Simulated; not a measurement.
# Tb3Si2F: what a guessed cell relaxes into, part 2 of 3

The task: take a trial cell of Tb3Si2F to zero force and stress.

DFT PBE, scalar-relativistic, plane waves, PAW; 4f electrons in the core of a trivalent norm-conserving potential.

## (3) A loose first relaxation

input.yaml reads:

```yaml
crystal:
  lattice:
    - [4.31378293, 0.0, 0.0]
    - [-2.15689147, 3.7358456, 0.0]
    - [0.0, 0.0, 8.51039345]
  atoms:
    - { symbol: Tb, position: [0.0, 0.0, 0.17980963] }
    - { symbol: Tb, position: [0.0, 0.0, 0.82019037] }
    - { symbol: Tb, position: [0.0, 0.0, 0.5] }
    - { symbol: Si, position: [0.33333333, 0.66666667, 0.5] }
    - { symbol: Si, position: [0.66666667, 0.33333333, 0.5] }
    - { symbol: F, position: [0.0, 0.0, 0.0] }
basis:
  ecutwfc: 690
kpoints:
  mp_grid: { grid: [6, 6, 2] }
hamiltonian:
  xc: pbe
  pseudopotentials:
    kind: paw
    paw: { Tb: "pseudopotentials/pbe/nc/lanthanide_3plus/Tb.nc.paw" }
scf:
  occupations: { method: gaussian, width: 0.1 }
  lower_state_search: "off"
output:
  forces: true
  stress: true
  eigenvalues: true
relax:
  adjacent_minimum: "off"
  f_tol: 0.04
  max_steps: 70
  cell: { stress_tol: 0.4 }
```

Launch:

```console
dft run input.yaml --threads 1 --pin off --max-ram 2560MiB --backend cpu --events-out ev --progress --plain --runs-dir out
```

Log:

```text
Warning: RAYON_NUM_THREADS=1 ignored (pool sized by the plan → 1); use --threads N
Tb: read from a norm-conserving record beside PAW files; such a site has no one-centre terms, and under a hybrid no exact exchange with its core (scaled_semilocal), whatever hamiltonian.pseudopotentials.frozen_core_exchange says
Engine: dft, x86_64-unknown-linux-gnu
Pseudopotentials: kind: paw
Pseudopotential: Tb, nc, valence charge 11, recommended cutoff 680.284656 eV (normal), <dir>
Pseudopotential: Si, paw, valence charge 4, recommended cutoff 420 eV (normal), Si.paw
Pseudopotential: F, paw, valence charge 7, recommended cutoff 420 eV (normal), F.paw
Functional definition: PBE
  parameter kappa = 0.804
  parameter beta = 0.06672455060314922
  exchange = pbe_x(kappa = kappa, mu = beta*pi^2/3)
  correlation = pbe_c(beta = beta)
Crystal: 6 atoms, lattice volume = 137.150 Å³
Basis set: ecut = 690 eV, 5641 PW (Γ), exchange–correlation on 80×80×150 points (8 copies of the dense FFT grid, shifted against one another)
Bands: 30, of which v1, the nominal top of the filled ones, is band 24 counted from 1 (23 counted from 0)
Symmetry: 24 space group operations
Space group: P6/mmm (ITA 191), of the structure as read, at distance tolerance 5.2e-5 Å
k-points: 14 of 72
Non-local potential: Tb, projectors of the file, l = 0: 2, l = 1: 2, l = 2: 2, l = 3: 1
Non-local potential: Si, projectors of the file, l = 0: 2, l = 1: 2, l = 2: 2
Non-local potential: F, projectors of the file, l = 0: 2, l = 1: 2, l = 2: 1
PAW form: soft (Blöchl's): semilocal exchange-correlation on the pseudo side does not see the compensation charge
PAW one-centre angular grid: Si, 110 points (default); XC on 64 Gauss nodes
PAW one-centre angular grid: F, 110 points (default); XC on 64 Gauss nodes
Initial density: superposition of atomic densities (chi_scale 0.1, normalization cell, long waves of neutral atoms (reshape's long-wave potential 2.76 eV rms, cloud 1.68 Å wide))
Initial wavefunctions: pseudopotential atomic-orbital guess
Functional: x = pbe(κ = 0.804, μ = 0.2195149727645171), c = pbe(β = 0.06672455060314922)
SCF iter   1: F=—  HF=-5556.388856 eV  |F-HF|=—  |Δ(HF+E_count)|=         —  Δρ=8.74e-2  dr2=9.06e1  ethr=3.10e-3  ⟨swp⟩=8.2  Hψ=2351  notcnv=0
preconditioner: auto → Kerker (q_TF=auto, 2.290 Å⁻¹)  [metal: Δε(μ)=0.020 eV  Ē_g=7.449 eV  σ=0.100 eV  W_gap=0.11  n_scr=36 (ndim 8)  ℏωp=14.9 eV  f_vac=0.000  D(μ)=5.95/eV (n_scr^D=48)]
SCF iter   2: F=—  HF=-5547.907432 eV  |F-HF|=—  |Δ(HF+E_count)|=    8.48e0  Δρ=4.80e-2  dr2=3.07e1  ethr=3.10e-3  ⟨swp⟩=4.7  Hψ=1264  notcnv=0  defer=11
SCF iter   3: F=—  HF=-5544.711233 eV  |F-HF|=—  |Δ(HF+E_count)|=    3.20e0  Δρ=3.59e-2  dr2=2.13e0  ethr=3.10e-3  ⟨swp⟩=5.0  Hψ=1214  notcnv=0  defer=15
SCF iter   4: F=—  HF=-5544.280923 eV  |F-HF|=—  |Δ(HF+E_count)|=   4.30e-1  Δρ=7.91e-3  dr2=2.31e-1  ethr=3.10e-3  ⟨swp⟩=3.7  Hψ=1048  notcnv=0  defer=12
SCF iter   5: F=—  HF=-5544.227435 eV  |F-HF|=—  |Δ(HF+E_count)|=   5.35e-2  Δρ=2.07e-3  dr2=9.88e-3  ethr=4.81e-4  ⟨swp⟩=3.0  Hψ=696  notcnv=0  defer=12
SCF iter   6: F=—  HF=-5544.226138 eV  |F-HF|=—  |Δ(HF+E_count)|=   1.30e-3  Δρ=5.98e-4  dr2=9.51e-4  ethr=2.06e-5  ⟨swp⟩=3.4  Hψ=778  notcnv=0  defer=12
SCF iter   7: F=—  HF=-5544.226005 eV  |F-HF|=—  |Δ(HF+E_count)|=   1.33e-4  Δρ=1.66e-4  dr2=9.72e-5  ethr=1.98e-6  ⟨swp⟩=2.6  Hψ=641  notcnv=0  defer=12
SCF iter   8: F=—  HF=-5544.225762 eV  |F-HF|=—  |Δ(HF+E_count)|=   2.43e-4  Δρ=6.49e-5  dr2=2.96e-5  ethr=2.03e-7  ⟨swp⟩=2.1  Hψ=570  notcnv=0  defer=12
SCF iter   9: F=—  HF=-5544.225761 eV  |F-HF|=—  |Δ(HF+E_count)|=   1.08e-6  Δρ=1.71e-5  dr2=2.62e-6  ethr=6.17e-8  ⟨swp⟩=2.0  Hψ=547  notcnv=0  defer=12
SCF iter  10: F=—  HF=-5544.225761 eV  |F-HF|=—  |Δ(HF+E_count)|=   3.82e-8  Δρ=6.36e-6  dr2=3.28e-7  ethr=5.46e-9  ⟨swp⟩=2.1  Hψ=506  notcnv=0  defer=12
SCF iter  11: F=-5544.225761 eV  HF=-5544.225761 eV  |F-HF|=1.11e-8  |Δ(HF+E_count)|=   3.43e-9  Δρ=1.65e-6  dr2=1.40e-8  ethr=2.08e-10  ⟨swp⟩=14.4  Hψ=2747  notcnv=0
SCF 1 converged in 11 iterations: F = -5544.225761 eV  dr2 = 1.40e-8
relax step   1: F+E_penalty+E_count = -5544.22576101 eV  Δ(F+E_penalty+E_count) = +0.000e0 eV  max|allowed force component| = 3.275e1 eV/Å  Δτ_max = 0.0000 Å  P = +51.853 GPa  Ω = 137.150 Å³  (11 SCF iters, dr2 threshold 1.00e-7 eV, accepted)
Crystal: 6 atoms, lattice volume = 145.315 Å³
Basis set: ecut = 690 eV, 5965 PW (Γ), exchange–correlation on 80×80×150 points (8 copies of the dense FFT grid, shifted against one another)
Initial density: handed on by an earlier stage of this run
Initial wavefunctions: those handed on with the density
iter 1 solved again at ethr=1.34e-3 eV; its pass at ethr=3.10e-3 eV (dr2=6.44e-1 eV) is discarded
SCF iter   1: F=—  HF=-5554.673254 eV  |F-HF|=—  |Δ(HF+E_count)|=         —  Δρ=2.97e-2  dr2=6.42e-1  ethr=1.34e-3  ⟨swp⟩=1.6  Hψ=2938  notcnv=0
preconditioner: auto → Kerker (q_TF=auto, 2.268 Å⁻¹)  [metal: Δε(μ)=0.104 eV  Ē_g=6.546 eV  σ=0.100 eV  W_gap=0.49  n_scr=36 (ndim 8)  ℏωp=14.4 eV  f_vac=0.000  D(μ)=2.97/eV (n_scr^D=22)]
SCF iter   2: F=—  HF=-5554.521383 eV  |F-HF|=—  |Δ(HF+E_count)|=   1.52e-1  Δρ=1.14e-2  dr2=1.95e-1  ethr=1.34e-3  ⟨swp⟩=3.0  Hψ=884  notcnv=0
SCF iter   3: F=—  HF=-5554.479071 eV  |F-HF|=—  |Δ(HF+E_count)|=   4.23e-2  Δρ=5.79e-3  dr2=3.84e-2  ethr=4.07e-4  ⟨swp⟩=2.4  Hψ=695  notcnv=0  defer=1
SCF iter   4: F=—  HF=-5554.473371 eV  |F-HF|=—  |Δ(HF+E_count)|=   5.70e-3  Δρ=1.26e-3  dr2=4.37e-3  ethr=7.99e-5  ⟨swp⟩=3.0  Hψ=803  notcnv=0  defer=1
SCF iter   5: F=—  HF=-5554.473507 eV  |F-HF|=—  |Δ(HF+E_count)|=   1.36e-4  Δρ=4.43e-4  dr2=1.01e-3  ethr=9.11e-6  ⟨swp⟩=3.0  Hψ=615  notcnv=0  defer=1
SCF iter   6: F=—  HF=-5554.473433 eV  |F-HF|=—  |Δ(HF+E_count)|=   7.41e-5  Δρ=1.43e-4  dr2=7.46e-5  ethr=2.10e-6  ⟨swp⟩=2.9  Hψ=568  notcnv=0  defer=1
SCF iter   7: F=—  HF=-5554.473033 eV  |F-HF|=—  |Δ(HF+E_count)|=   4.00e-4  Δρ=7.03e-5  dr2=8.59e-6  ethr=1.55e-7  ⟨swp⟩=3.0  Hψ=741  notcnv=0  defer=1
SCF iter   8: F=-5554.473032 eV  HF=-5554.473032 eV  |F-HF|=1.10e-8  |Δ(HF+E_count)|=   5.60e-7  Δρ=1.36e-5  dr2=3.57e-7  ethr=1.25e-9  ⟨swp⟩=9.4  Hψ=2549  notcnv=0
SCF 2 converged in 8 iterations: F = -5554.473032 eV  dr2 = 3.57e-7
relax step   2: F+E_penalty+E_count = -5554.47303229 eV  Δ(F+E_penalty+E_count) = -1.025e1 eV  max|allowed force component| = 9.187e0 eV/Å  Δτ_max = 0.1987 Å  P = +23.119 GPa  Ω = 145.315 Å³  energy of the carried Pulay correction = -9.239e-4 eV  (8 SCF iters, dr2 threshold 6.00e-7 eV, accepted)
Crystal: 6 atoms, lattice volume = 165.951 Å³
Basis set: ecut = 690 eV, 6795 PW (Γ), exchange–correlation on 80×80×150 points (8 copies of the dense FFT grid, shifted against one another)
SCF iter   1: F=—  HF=-5558.672682 eV  |F-HF|=—  |Δ(HF+E_count)|=         —  Δρ=3.20e-2  dr2=2.49e1  ethr=3.10e-3  ⟨swp⟩=10.1  Hψ=2472  notcnv=0
preconditioner: auto → Kerker (q_TF=auto, 2.219 Å⁻¹)  [metal: Δε(μ)=0.044 eV  Ē_g=6.015 eV  σ=0.100 eV  W_gap=0.24  n_scr=36 (ndim 8)  ℏωp=13.5 eV  f_vac=0.000  D(μ)=3.92/eV (n_scr^D=24)]
SCF iter   2: F=—  HF=-5557.195931 eV  |F-HF|=—  |Δ(HF+E_count)|=    1.48e0  Δρ=1.05e-2  dr2=2.16e0  ethr=3.10e-3  ⟨swp⟩=3.5  Hψ=811  notcnv=0  defer=8
SCF iter   3: F=—  HF=-5557.008778 eV  |F-HF|=—  |Δ(HF+E_count)|=   1.87e-1  Δρ=4.63e-3  dr2=3.76e-1  ethr=3.10e-3  ⟨swp⟩=2.3  Hψ=584  notcnv=0  defer=5
SCF iter   4: F=—  HF=-5556.959725 eV  |F-HF|=—  |Δ(HF+E_count)|=   4.91e-2  Δρ=4.38e-3  dr2=3.56e-2  ethr=7.82e-4  ⟨swp⟩=4.5  Hψ=910  notcnv=0  defer=6
SCF iter   5: F=—  HF=-5556.950676 eV  |F-HF|=—  |Δ(HF+E_count)|=   9.05e-3  Δρ=1.57e-3  dr2=8.27e-3  ethr=7.41e-5  ⟨swp⟩=3.0  Hψ=882  notcnv=0  defer=4
SCF iter   6: F=—  HF=-5556.949742 eV  |F-HF|=—  |Δ(HF+E_count)|=   9.34e-4  Δρ=5.14e-4  dr2=1.18e-3  ethr=1.72e-5  ⟨swp⟩=2.9  Hψ=574  notcnv=0  defer=4
SCF iter   7: F=—  HF=-5556.949736 eV  |F-HF|=—  |Δ(HF+E_count)|=   6.15e-6  Δρ=2.06e-4  dr2=3.61e-4  ethr=2.46e-6  ⟨swp⟩=2.9  Hψ=579  notcnv=0  defer=4
SCF iter   8: F=—  HF=-5556.949549 eV  |F-HF|=—  |Δ(HF+E_count)|=   1.87e-4  Δρ=7.06e-5  dr2=5.09e-5  ethr=7.53e-7  ⟨swp⟩=2.6  Hψ=584  notcnv=0  defer=4
SCF iter   9: F=—  HF=-5556.949551 eV  |F-HF|=—  |Δ(HF+E_count)|=   2.48e-6  Δρ=2.26e-5  dr2=1.36e-6  ethr=1.06e-7  ⟨swp⟩=2.2  Hψ=585  notcnv=0  defer=4
SCF iter  10: F=-5556.949551 eV  HF=-5556.949551 eV  |F-HF|=3.85e-8  |Δ(HF+E_count)|=   6.25e-8  Δρ=4.86e-6  dr2=1.08e-7  ethr=1.25e-9  ⟨swp⟩=12.9  Hψ=2446  notcnv=0
SCF 3 converged in 10 iterations: F = -5556.949551 eV  dr2 = 1.08e-7
relax step   3: F+E_penalty+E_count = -5556.94955123 eV  Δ(F+E_penalty+E_count) = -2.477e0 eV  max|allowed force component| = 4.263e0 eV/Å  Δτ_max = 0.0323 Å  P = +9.258 GPa  Ω = 165.951 Å³  energy of the carried Pulay correction = -3.039e-3 eV  (10 SCF iters, dr2 threshold 6.00e-7 eV, accepted)
[... from here on, the SCF cycles and remarks between the steps are left out ...]
relax step   4: F+E_penalty+E_count = -5557.87599300 eV  Δ(F+E_penalty+E_count) = -9.264e-1 eV  max|allowed force component| = 1.453e0 eV/Å  Δτ_max = 0.0256 Å  P = +3.888 GPa  Ω = 180.708 Å³  energy of the carried Pulay correction = -4.384e-3 eV  (10 SCF iters, dr2 threshold 6.00e-7 eV, accepted)
relax step   5: F+E_penalty+E_count = -5558.21904094 eV  Δ(F+E_penalty+E_count) = -3.430e-1 eV  max|allowed force component| = 2.779e-1 eV/Å  Δτ_max = 0.0097 Å  P = +1.692 GPa  Ω = 191.190 Å³  energy of the carried Pulay correction = -5.268e-3 eV  (11 SCF iters, dr2 threshold 6.00e-7 eV, accepted)
relax step   6: F+E_penalty+E_count = -5558.34065564 eV  Δ(F+E_penalty+E_count) = -1.216e-1 eV  max|allowed force component| = 4.316e-2 eV/Å  Δτ_max = 0.0396 Å  P = +0.331 GPa  Ω = 199.352 Å³  energy of the carried Pulay correction = -5.920e-3 eV  (10 SCF iters, dr2 threshold 6.00e-7 eV, accepted)
relax step   7: F+E_penalty+E_count = -5558.34847350 eV  Δ(F+E_penalty+E_count) = -7.818e-3 eV  max|allowed force component| = 4.044e-2 eV/Å  Δτ_max = 0.0177 Å  P = +0.021 GPa  Ω = 201.849 Å³  energy of the carried Pulay correction = -6.113e-3 eV  (9 SCF iters, dr2 threshold 6.00e-7 eV, accepted)
relax step   8: F+E_penalty+E_count = -5558.34870939 eV  Δ(F+E_penalty+E_count) = -2.359e-4 eV  max|allowed force component| = 1.749e-2 eV/Å  Δτ_max = 0.0069 Å  P = +0.009 GPa  Ω = 202.296 Å³  energy of the carried Pulay correction = -6.147e-3 eV  (8 SCF iters, dr2 threshold 1.02e-7 eV, accepted)
relax step   9: F+E_penalty+E_count = -5558.50800175 eV  Δ(F+E_penalty+E_count) = -1.593e-1 eV  max|allowed force component| = 1.118e-2 eV/Å  Δτ_max = 0.0000 Å  P = +0.928 GPa  Ω = 202.296 Å³  stress off target by 1.75e0 GPa  SCF on the basis re-selected at this cell (its energy is not comparable with the rows above)  (8 SCF iters)
relax step  10: F+E_penalty+E_count = -5558.54040865 eV  Δ(F+E_penalty+E_count) = -3.241e-2 eV  max|allowed force component| = 9.592e-3 eV/Å  Δτ_max = 0.0268 Å  P = +0.293 GPa  Ω = 207.851 Å³  energy of the carried Pulay correction = -1.955e-4 eV  (9 SCF iters, dr2 threshold 6.00e-7 eV, accepted)
iter 1 solved again at ethr=2.68e-6 eV; its pass at ethr=3.10e-3 eV (dr2=1.29e-3 eV) is discarded
SCF iter   1: F=—  HF=-5558.540506 eV  |F-HF|=—  |Δ(HF+E_count)|=         —  Δρ=3.48e-5  dr2=3.01e-7  ethr=2.68e-6  ⟨swp⟩=4.7  Hψ=3272  notcnv=0
eigensolver tolerance schedule: the retry pair's looser diagonalisation over-reported the residual by 4275.72 of it (diagonalisation noise at an unbounded share of the residual, at the tolerance the schedule requests for it); recorded, not acted on — ethr = c·dr2/N_el stays at c = 1.0e-1
preconditioner: auto → LDOS  [metal: Δε(μ)=0.046 eV  Ē_g=5.089 eV  σ=0.100 eV  W_gap=0.25  n_scr=36 (ndim 8)  ℏωp=12.1 eV  f_vac=0.026  D(μ)=9.92/eV (n_scr^D=94)  β→1.0]
SCF iter   2: F=—  HF=-5558.540656 eV  |F-HF|=—  |Δ(HF+E_count)|=   1.49e-4  Δρ=1.36e-5  dr2=2.62e-7  ethr=6.27e-10  ⟨swp⟩=5.2  Hψ=1278  notcnv=0
SCF iter   3: F=—  HF=-5558.540656 eV  |F-HF|=—  |Δ(HF+E_count)|=   1.66e-7  Δρ=9.78e-6  dr2=1.50e-7  ethr=5.46e-10  ⟨swp⟩=3.6  Hψ=724  notcnv=0
SCF iter   4: F=—  HF=-5558.540656 eV  |F-HF|=—  |Δ(HF+E_count)|=   4.20e-8  Δρ=3.57e-6  dr2=2.49e-8  ethr=3.12e-10  ⟨swp⟩=3.1  Hψ=543  notcnv=0
SCF iter   5: F=—  HF=-5558.540656 eV  |F-HF|=—  |Δ(HF+E_count)|=   6.88e-8  Δρ=1.66e-6  dr2=4.37e-9  ethr=5.18e-11  ⟨swp⟩=3.0  Hψ=648  notcnv=0
SCF iter   6: F=-5558.540656 eV  HF=-5558.540656 eV  |F-HF|=9.28e-11  |Δ(HF+E_count)|=   2.00e-8  Δρ=4.82e-7  dr2=8.32e-10  ethr=8.00e-12  ⟨swp⟩=8.1  Hψ=1850  notcnv=0
SCF 11 converged in 6 iterations: F = -5558.540656 eV  dr2 = 8.32e-10
relax step  11: F+E_penalty+E_count = -5558.54065573 eV  Δ(F+E_penalty+E_count) = -2.471e-4 eV  max|allowed force component| = 9.585e-3 eV/Å  Δτ_max = 0.0000 Å  P = +0.294 GPa  Ω = 207.851 Å³  stress off target by 3.96e-1 GPa  SCF on the basis re-selected at this cell (its energy is not comparable with the rows above)  (6 SCF iters)
basis re-selected at this cell: Δ(F+E_penalty+E_count) = -2.471e-4 eV, ΔP = +0.001 GPa vs the last step (what re-selecting the basis moved, of the pressure what is left beyond the Pulay correction that the steps carried, after the strain that the cell walked since its last selection, with what the two solves' SCF thresholds leave and, on support functions, any second-order correction that the steps lacked; it is no measure of the basis error at this ecutwfc). This SCF's stress stands 3.96e-1 GPa from its target on what of the cell is left free (relax.cell.stress_tol is 4.00e-1 GPa) and its largest allowed force component is 9.58e-3 eV/Å (relax.f_tol is 4.00e-2 eV/Å): within both
SCF converged after 6 iterations
Free energy (F): -5558.540656 eV
Harris-Foulkes:  -5558.540656 eV  (|F-HF|=9.28e-11)
Internal energy: -5558.491030 eV  (E = F + TS)
E sigma→0 (E₀):  -5558.515843 eV
Entropy (-TS):   -0.049625 eV (-8.271 meV/atom)
Fermi energy:    5.844587 eV
--- Per-component energies (eV) ---
  E_band       = -582.549648
  E_kinetic    = 1119.870135
  E_local      = -3473.016776  (includes V_loc(G=0)·N_el)
  E_nonlocal   = 221.416889
  E_hartree    = 1199.632861
  E_xc         = -1064.590475
  E_vxc        = -780.061460  (∫ρ·V_xc dr)
  E_paw        = -1225.064421  (= ΣΔE_a)
  E_vpaw       = -70.024418  (= ΣTr[D̂ρ^β])
  E_aug_tail   = 0.000189  (compensation charges beyond the density's cutoff)
  E_ewald      = -2336.739431
  E_smearing   = -0.049625  (= −TS)
  E_closure    = 0.000000  (closes the sum)
  Σ components = -5558.540656   (vs F -5558.540656, Δ=0.00e0)
--- Forces (eV/Å), atoms counted from 1 ---
  atom   1  Tb     0.00000000     0.00000000     0.00958496
  atom   2  Tb     0.00000000     0.00000000    -0.00958496
  atom   3  Tb     0.00000000    -0.00000000     0.00000000
  atom   4  Si    -0.00000000     0.00000000     0.00000000
  atom   5  Si     0.00000000    -0.00000000     0.00000000
  atom   6  F     -0.00000000     0.00000000     0.00000000
  max |Σ_I F_I| component: 7.40e-17 eV/Å
--- Stress (GPa, compression-positive) ---
        0.242999       0.000000       0.000000
        0.000000       0.242999       0.000000
        0.000000       0.000000       0.396256
  P = ⅓ Tr σ = 0.2941 GPa (2.941 kbar)
--- Band table (eV; the first three rows and the last of 14) ---
  k-point 0: bands = ["-42.2014", "-42.1977", "-39.3356", "-21.3550", "-18.9397", "-18.8023", "-18.8023", "-18.7962", "-18.7962", "-17.7071", "-16.3715", "-16.3715", "-16.2105", "-4.3429", "-2.6280", "-1.6638", "-1.6638", "1.7622", "1.7622", "2.3656", "2.4001", "3.1877", "4.9698", "5.3411", "6.4544", "6.4544", "6.5929", "6.5929", "6.6233", "6.6233"]
  k-point 1: bands = ["-42.2013", "-42.1978", "-39.3356", "-21.3569", "-18.9168", "-18.8020", "-18.8020", "-18.7965", "-18.7965", "-17.7479", "-16.3715", "-16.3715", "-16.1888", "-4.3477", "-2.6385", "-1.6641", "-1.6641", "1.7623", "1.7623", "2.2419", "2.4001", "3.6166", "4.3537", "5.8126", "6.5099", "6.5099", "6.6527", "6.6527", "6.7133", "6.7133"]
  k-point 2: bands = ["-42.2013", "-42.1975", "-39.3352", "-21.3544", "-18.9391", "-18.8077", "-18.8037", "-18.8016", "-18.7976", "-17.7067", "-16.3974", "-16.3768", "-16.2089", "-4.0203", "-2.6259", "-1.6913", "-1.6695", "0.3381", "2.0264", "2.4909", "3.5097", "4.2585", "5.0480", "5.4141", "6.1873", "6.2762", "6.3791", "6.5192", "6.6814", "6.8188"]
  k-point 13: bands = ["-42.2007", "-42.1972", "-39.3337", "-21.3544", "-18.9143", "-18.8174", "-18.8174", "-18.8117", "-18.8117", "-17.7456", "-16.4409", "-16.4409", "-16.1817", "-2.6409", "-1.8008", "-1.8008", "-1.7365", "-1.7365", "1.2807", "3.5993", "3.5993", "5.8194", "5.8799", "5.8799", "6.1670", "6.1670", "6.2092", "6.2092", "6.4858", "7.0117"]
--- Relaxed structure (9 steps of the walk, 9 accepted, 2 SCFs on fresh bases) ---
  F+E_penalty+E_count = -5558.54065573 eV   max|allowed force component| = 9.585e-3 eV/Å   (the final SCF, on the basis selected at the relaxed cell)
  cell:  # Å, volume = 207.8505 Å³
    - [4.710742502887021, 3.152393856699759e-9, 0.0]
    - [-2.3553712541735634, 4.079622676611053, 0.0]
    - [0.0, 0.0, 10.815379882605702]
  atoms:
    - { symbol: Tb, position: [4.09919764879864e-33, 2.160587967289829e-33, 0.19811510796283718] }
    - { symbol: Tb, position: [-3.18361096363237e-33, -1.9206688625415098e-33, 0.8018848920371628] }
    - { symbol: Tb, position: [-3.5029973013926184e-34, 1.2830759272597149e-33, 0.5] }
    - { symbol: Si, position: [0.3333333333333333, 0.6666666666666665, 0.5] }
    - { symbol: Si, position: [0.6666666666666669, 0.3333333333333333, 0.5] }
    - { symbol: F, position: [-1.5559606361181333e-34, 9.544273503591536e-34, 6.794529090296473e-20] }
```

It took 4.4 min on 1 thread of Intel Xeon at 2.50GHz (Skylake/Cascade Lake), shared host; peak memory 0.64 GiB.

Relaxation path:

| step | E - E(step 1) (eV/cell) | largest force component (eV/Å) | pressure (GPa) | volume (Å³) |
| --- | --- | --- | --- | --- |
| 1 | 0.0000 | 32.7515 | 51.85 | 137.15 |
| 2 | -10.2473 | 9.1868 | 23.12 | 145.31 |
| 3 | -12.7238 | 4.2631 | 9.26 | 165.95 |
| 4 | -13.6502 | 1.4530 | 3.89 | 180.71 |
| 5 | -13.9933 | 0.2779 | 1.69 | 191.19 |
| 6 | -14.1149 | 0.0432 | 0.33 | 199.35 |
| 7 | -14.1227 | 0.0404 | 0.02 | 201.85 |
| 8 | -14.1229 | 0.0175 | 0.01 | 202.30 |
| 9 | -14.2822 | 0.0112 | 0.93 | 202.30 |
| 10 | -14.3146 | 0.0096 | 0.29 | 207.85 |
| 11 | -14.3149 | 0.0096 | 0.29 | 207.85 |

Step 1 is the start. Steps 9, 11 each repeat the geometry before them on a plane-wave basis chosen anew, so the energy can jump there without any move.

|  | before | after | change |
| --- | --- | --- | --- |
| a (Å) | 4.314 | 4.711 | +9.2 % |
| b (Å) | 4.314 | 4.711 | +9.2 % |
| c (Å) | 8.510 | 10.815 | +27.1 % |
| volume (Å³/atom) | 22.86 | 34.64 | +51.5 % |
| shortest distance (Å) | 1.530 | 2.143 | +40.0 % |
| space group (0.01 Å) | P6/mmm | P6/mmm | same |

Forces and stress were held to the start's 24 operations: a distortion of lower symmetry was not tested.

(Part 2 of 3 ends here.)
